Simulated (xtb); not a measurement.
# GFN2-xTB run of C3H12AlN (SMILES CC[CH2][AlH2-][NH3+])

What is the vertical singlet–triplet gap of C3H12AlN at GFN2-xTB? 

Program for the calculation: xtb 6.7.1.

15 further runs of the same task are left out: 15 set aside as unsound or not needed.

### Step 1. The molecule

C3H12AlN: 17 atoms, total charge 0, spin state singlet. As SMILES, `CC[CH2][AlH2-][NH3+]`. Geometry: a GFN2-xTB relaxation, a rough one for these elements and not checked as a minimum. This is one conformer, not always the lowest.

Bond lengths: C1–C2 1.523 Å, C2–C3 1.538 Å, C3–Al4 2.019 Å, Al4–N5 2.072 Å, C1–H6 1.090 Å, C1–H7 1.092 Å, C1–H8 1.088 Å, C2–H9 1.096 Å, C2–H10 1.096 Å, C3–H11 1.102 Å, C3–H12 1.104 Å, Al4–H13 1.567 Å, Al4–H14 1.564 Å, N5–H15 1.016 Å, N5–H16 1.016 Å, N5–H17 1.017 Å. Some angles: C1–C2–C3 110.6°, C2–C3–Al4 118.2°, C3–Al4–N5 101.9°, C1–C2–H9 109.4°, C1–C2–H10 109.2°, C3–C2–H9 109.8°, C3–C2–H10 110.9°, C2–C1–H6 111.6°, C2–C1–H7 109.6°, C2–C1–H8 110.1°.

### Step 2. Energy and gradient at GFN2-xTB

The input, .CHRG:

```
0
```

The input, .UHF:

```
0
```

The input, coord:

```
$coord angs
     0.4836700     0.7812400    -1.7145200  C
     1.3284500     0.5645000    -0.4655800  C
     1.0727500    -0.8317300     0.1264600  C
    -0.8245900    -1.3382900     0.5940900  Al
    -1.5441500     0.4210800     1.4178800  N
     0.5691900     1.8030300    -2.0835900  H
    -0.5625500     0.5627900    -1.4907200  H
     0.8013400     0.1020100    -2.5023900  H
     1.0836700     1.3331200     0.2764300  H
     2.3869600     0.6938800    -0.7202000  H
     1.4778500    -1.5655500    -0.5897100  H
     1.7199600    -0.9490400     1.0127000  H
    -1.0505100    -2.1822400     1.8952700  H
    -1.9153500    -1.5148400    -0.5134100  H
    -1.4872100     1.2384000     0.8167500  H
    -2.5170700     0.2720900     1.6704100  H
    -1.0224000     0.6095400     2.2701100  H
$end
```

Launch:

```console
$ xtb --grad -- coord > coord.out 2> xtb.err
```

Output:

```text
* xtb version 6.7.1
[...]
          :  # basis functions                  38          :
[...]
          :  # electrons                        32          :
[...]
          :  Hamiltonian                  GFN2-xTB          :
[...]
          :  net charge                          0          :
          :  unpaired electrons                  0          :
[...]
   *** convergence criteria satisfied after 13 iterations ***
[...]
         ::                     SUMMARY                     ::
         :::::::::::::::::::::::::::::::::::::::::::::::::::::
         :: total energy             -16.524718285915 Eh    ::
         :: gradient norm              0.000733257199 Eh/a0 ::
         :: HOMO-LUMO gap              5.606370860569 eV    ::
         ::.................................................::
         :: SCC energy               -16.740541773139 Eh    ::
         :: -> isotropic ES            0.047499494153 Eh    ::
         :: -> anisotropic ES          0.016197778141 Eh    ::
         :: -> anisotropic XC          0.004291673425 Eh    ::
         :: -> dispersion             -0.010161207358 Eh    ::
         :: repulsion energy           0.215823487224 Eh    ::
         :: add. restraining           0.000000000000 Eh    ::
         :: total charge              -0.000000000000 e     ::
         :::::::::::::::::::::::::::::::::::::::::::::::::::::
[...]
        16        2.0000           -0.3410375              -9.2801 (HOMO)
        17                         -0.1350071              -3.6737 (LUMO)
[...]
     #   Z          covCN         q      C6AA      α(0)
     1   6 C        3.752    -0.106    22.593     6.778
     2   6 C        3.804    -0.039    21.276     6.567
     3   6 C        3.655    -0.180    24.366     7.087
     4  13 Al       3.341     0.284    95.261    19.889
     5   7 N        3.326    -0.308    27.912     7.847
     6   1 H        0.925     0.022     2.698     2.569
     7   1 H        0.924     0.050     2.321     2.382
     8   1 H        0.925     0.040     2.445     2.445
     9   1 H        0.924     0.002     3.020     2.718
    10   1 H        0.924     0.014     2.819     2.626
    11   1 H        0.923     0.017     2.784     2.609
    12   1 H        0.923     0.023     2.684     2.562
    13   1 H        0.877    -0.218    12.324     5.496
    14   1 H        0.877    -0.213    11.921     5.405
[...]
     #   Z sym  total        # sym  WBO       # sym  WBO       # sym  WBO
 ---------------------------------------------------------------------------
     1   6 C    3.997 --     2 C    1.020     6 H    0.987     8 H    0.986
                             7 H    0.961
     2   6 C    3.997 --     1 C    1.020     3 C    0.987    10 H    0.977
                             9 H    0.975
     3   6 C    3.878 --     2 C    0.987     4 Al   0.942    11 H    0.929
                            12 H    0.923
     4  13 Al   3.432 --     3 C    0.942    14 H    0.870    13 H    0.867
                             5 N    0.486
     5   7 N    3.352 --    16 H    0.943    17 H    0.940    15 H    0.940
                             4 Al   0.486
     6   1 H    0.999 --     1 C    0.987
     7   1 H    0.998 --     1 C    0.961
     8   1 H    0.998 --     1 C    0.986
[...]
molecular dipole:
                 x           y           z       tot (Debye)
 q only:       -0.610       1.517       0.679
   full:       -0.478       1.846       0.762       5.219
molecular quadrupole (traceless):
[...]
          | TOTAL ENERGY              -16.524718285915 Eh   |
          | GRADIENT NORM               0.000733257199 Eh/α |
          | HOMO-LUMO GAP               5.606370860569 eV   |
           -------------------------------------------------
[...]
```

Standard error:

```text
normal termination of xtb
```

Wall time 0.03 s (1 thread of Intel Xeon 6975P-C (Granite Rapids), shared host).

### Step 3. The triplet at the same level

.CHRG is that of step 2.

The input, .UHF:

```
2
```

The input, geom.xyz:

```xyz
17
start
C      0.48367000     0.78124000    -1.71452000
C      1.32845000     0.56450000    -0.46558000
C      1.07275000    -0.83173000     0.12646000
Al    -0.82459000    -1.33829000     0.59409000
N     -1.54415000     0.42108000     1.41788000
H      0.56919000     1.80303000    -2.08359000
H     -0.56255000     0.56279000    -1.49072000
H      0.80134000     0.10201000    -2.50239000
H      1.08367000     1.33312000     0.27643000
H      2.38696000     0.69388000    -0.72020000
H      1.47785000    -1.56555000    -0.58971000
H      1.71996000    -0.94904000     1.01270000
H     -1.05051000    -2.18224000     1.89527000
H     -1.91535000    -1.51484000    -0.51341000
H     -1.48721000     1.23840000     0.81675000
H     -2.51707000     0.27209000     1.67041000
H     -1.02240000     0.60954000     2.27011000
```

Launch:

```console
$ xtb geom.xyz --grad -P 1 | tee geom.out
```

Output (excerpt; [...] marks lines left out):

```text
* xtb version 6.7.1
[...]
          :  # basis functions                  38          :
[...]
          :  # electrons                        32          :
[...]
          :  Hamiltonian                  GFN2-xTB          :
[...]
          :  net charge                          0          :
          :  unpaired electrons                  2          :
[...]
   *** convergence criteria satisfied after 25 iterations ***
[...]
         ::                     SUMMARY                     ::
         :::::::::::::::::::::::::::::::::::::::::::::::::::::
         :: total energy             -16.278823345049 Eh    ::
         :: gradient norm              0.076285322757 Eh/a0 ::
         :: HOMO-LUMO gap              0.131971238910 eV    ::
         ::.................................................::
         :: SCC energy               -16.494646832273 Eh    ::
         :: -> isotropic ES            0.055605789058 Eh    ::
         :: -> anisotropic ES          0.008071866505 Eh    ::
         :: -> anisotropic XC          0.014557549038 Eh    ::
         :: -> dispersion             -0.009297826534 Eh    ::
         :: repulsion energy           0.215823487224 Eh    ::
         :: add. restraining           0.000000000000 Eh    ::
         :: total charge               0.000000000000 e     ::
         :::::::::::::::::::::::::::::::::::::::::::::::::::::
[...]
        17        0.9277           -0.0815737              -2.2197 (HOMO)
        18        0.0723           -0.0767238              -2.0878 (LUMO)
[...]
molecular dipole:
                 x           y           z       tot (Debye)
 q only:       -0.412       1.541       0.605
   full:       -0.309       2.182       0.848       6.001
molecular quadrupole (traceless):
[...]
          | TOTAL ENERGY              -16.278823345049 Eh   |
          | GRADIENT NORM               0.076285322757 Eh/α |
          | HOMO-LUMO GAP               0.131971238910 eV   |
           -------------------------------------------------
[...]
```

Standard error:

```text
normal termination of xtb
```

It took 0.034 s on 1 thread of Intel Xeon 6975P-C (Granite Rapids), shared host.

### Step 4. Outcome

Level: GFN2-xTB.

| quantity | value |
| --- | --- |
| singlet: total energy | -16.52472 Eh |
| singlet: dipole moment | 5.22 D |
| singlet: HOMO energy | -9.28 eV |
| singlet: LUMO energy | -3.67 eV |
| singlet: HOMO–LUMO gap | 5.61 eV |
| singlet: dispersion energy | -26.68 kJ/mol |
| singlet: largest force on an atom | 0.021 eV/Å |
| singlet: mean polarisability (D4 model) | 81.9 bohr³ |
| triplet: total energy | -16.27882 Eh |
| triplet: dipole moment | 6.00 D |
| triplet: HOMO energy (partly filled) | -2.22 eV |
| triplet: LUMO energy | -2.09 eV |
| triplet: dispersion energy | -24.41 kJ/mol |
| triplet: largest force on an atom | 2.677 eV/Å |
| triplet: mean polarisability (D4 model) | 79.0 bohr³ |
| vertical energy of the triplet above the singlet | 6.691 eV |

In words: The method runs without spin polarisation, so open shells lack the exchange term that lowers high spin: such gaps come out too high and can have the wrong sign. At this shape the triplet lies 6.69 eV (646 kJ/mol) above the singlet. Mulliken charges (singlet) run from -0.31 on N5 to +0.28 on Al4. Mulliken charges (triplet) run from -0.26 on N5 to +0.20 on H15.
